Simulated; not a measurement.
# GaSiNH (doublet): relaxing a cheap start

Program: an electronic-structure code, Gaussian basis. Level of theory: UKS PBE0/def2-TZVP. These are calculated values, not measurements.

### Step 1. The starting structure

4 atoms, charge 0, spin multiplicity 2.

Atoms are counted from 1 here; the program's logs count them from 0.

Bond lengths: Ga1–Si2 2.683 Å, Ga1–H4 1.928 Å, Si2–N3 1.573 Å. Angles: Si2–Ga1–H4 90.1°, Ga1–Si2–N3 173.3°.

The start was built by rule and, where that kept it together, relaxed with GFN2-xTB. Sticks and bond lists go by distance. No spin-orbit coupling is included. 

### Step 2. The run

in.yaml

```yaml
crystal:
  periodic: [false, false, false]
  atoms:
    - {symbol: Ga, position_ang: [-1.179410, -0.196930, -0.001746]}
    - {symbol: Si, position_ang: [1.480664, 0.156021, 0.001622]}
    - {symbol: N, position_ang: [3.005301, 0.544083, 0.004714]}
    - {symbol: H, position_ang: [-1.436142, 1.714225, 0.010079]}
basis:
  gaussian: {orbitals: def2-TZVP}
magnetization: {spin_polarized: true, initial_magnetization: 1}
hamiltonian: {xc: pbe0}
relax: {f_tol: 0.004, max_steps: 80}
```

Launch:

```
> dft run in.yaml --threads 1 --pin off --events-out ev --progress --plain --max-ram 2176MiB
```

**Question.** How long does this run take on 1 thread of Arm Neoverse V1, shared host, and how much memory does it need?

About 6 min, with a peak of 0.44 GiB.
